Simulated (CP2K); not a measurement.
Crystal: GdO.

```xyz
2
Lattice="3.8184 0.0000 0.0000 1.9092 3.3068 0.0000 1.9092 1.1023 3.1177" Properties=species:S:1:pos:R:3 pbc="T T T"
Gd    0.0000    0.0000    0.0000
O     1.9092    1.1023    0.7794
```

The cell comes from a database or a generator and needn't be the stable form of this composition.

Base run:

```yaml
Program: CP2K 2026.2
Functional: revPBE
Potentials_or_basis: GTH_POTENTIALS Gd GTH-PBE-q18; POTENTIAL_UZH O GTH-PBE-q6; DZVP-MOLOPT-SR-GTH, DZVP-MOLOPT-PBE-GTH basis
Density_cutoff: 11565 eV
k_mesh: 9 × 9 × 9
Occupations: fermi-dirac, width 0.05 eV
Spin: collinear spin, ferromagnetic start
Starting_moments: "[7.0, 0.0] μB"
```

Its results: pressure 2.1 GPa; site moments Gd +7.94; O +0.02 μB.

Problem. The run is repeated on the same cell with these changes: functional from revPBE to PBE. What comes out?

Solution. Pressure 0.4 GPa; site moments Gd +7.93; O +0.03 μB.

PBE binds more tightly than revPBE, so the same cell stands under less pressure.

Caveats: the basis of atomic orbitals isn't converged, which shifts pressures, moduli and gaps; a cell with one magnetic atom can't hold antiferromagnetic order, which such compounds often take; the potentials were made for another functional, which shifts forces and pressure (some runs).

Wall time of the runs with 2 atoms in the input: PBE single point, 4.2 min; revPBE single point, 4.5 min. They ran on 4 threads of Intel Xeon 6975P-C (Granite Rapids). Launch command: `OMP_NUM_THREADS=4 cp2k.psmp -i gdo_scf.inp -o gdo_scf.out`. Each time covers all that its run computed. The hosts were shared with other jobs.
